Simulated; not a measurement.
# CH₆BClSi, SMILES BC([SiH3])Cl: energies of removing a hydrogen

Computed with the program's Python interface.

Typed at the interpreter:
```pycon
>>> import dft as az
>>> params = {
...     'basis': 'pcseg-2',
...     'xc': 'PBE0',
... }
>>> def single_point(molecule, charge=0, unpaired=0):
...     calc = (
...         molecule.calculation()
...         .basis(gaussian=params['basis'])
...         .functional(params['xc'])
...         .accuracy('medium')
...         .scf(lower_state_search='off')
...     )
...     if charge:
...         calc = calc.charge(charge)
...     if unpaired:
...         calc = calc.spin('collinear', total=unpaired)
...     report = calc.run(threads=1, pin='off').report
...     if report['published_state_doubts']:
...         print('  doubts:', report['published_state_doubts'])
...     return report['free_energy_ev']
...
>>> def without(molecule, index):
...     rest = az.Crystal.molecule()
...     for i, site in enumerate(molecule.cartesian_sites):
...         if i != index:
...             rest = rest.atom(site.symbol, site.position_ang)
...     return rest
...
>>> mol = (
...     az.Crystal.molecule()
...     .atom('B', (-0.6959, 1.2492, -0.4436))
...     .atom('C', (-0.592, -0.2867, -0.356))
...     .atom('Si', (0.8639, -0.7019, 0.684))
...     .atom('Cl', (-0.3, -0.9708, -1.9818))
...     .atom('H', (-0.6989, 1.8348, -1.5194))
...     .atom('H', (-0.9256, 1.9477, 0.5214))
...     .atom('H', (-1.4726, -0.7112, 0.1135))
...     .atom('H', (1.0681, -2.1476, 0.7871))
...     .atom('H', (0.7233, -0.1245, 2.0874))
...     .atom('H', (2.1129, -0.1402, 0.1104))
... )
>>> whole = single_point(mol, 0)

>>> hydrogen = single_point(az.Crystal.molecule().atom('H', (0, 0, 0)), 0, 1)
>>> print(f'E(molecule) = {whole:.5f} eV, E(H) = {hydrogen:.5f} eV')
E(molecule) = -22202.15836 eV, E(H) = -13.63914 eV
>>> for index in [5, 6, 9]:
...     radical = single_point(without(mol, index), 0, 1)
...     print(f'H{index}: homolysis {(radical + hydrogen - whole):.3f} eV')
...     anion = single_point(without(mol, index), -1)
...     print(f'H{index}: loss of a proton {(anion - whole):.3f} eV')
...
H5: homolysis 4.536 eV
H5: loss of a proton 17.682 eV
H6: homolysis 4.409 eV
H6: loss of a proton 15.431 eV
H9: homolysis 4.018 eV
H9: loss of a proton 16.591 eV
```

These settings explore the input space; basis and method may be short of convergence. The geometry is a force-field or estimated start, not a minimum of this method, and the basis set is short of its limit. All parts are taken at fixed geometry, without zero-point energy. Anions want diffuse functions, which this basis lacks. Hardware and time: 43 s on 1 thread of Arm Neoverse V1 (shared host), peak memory 0.53 GiB.

(Lines on the test bed's own set-up are left out of the output.)
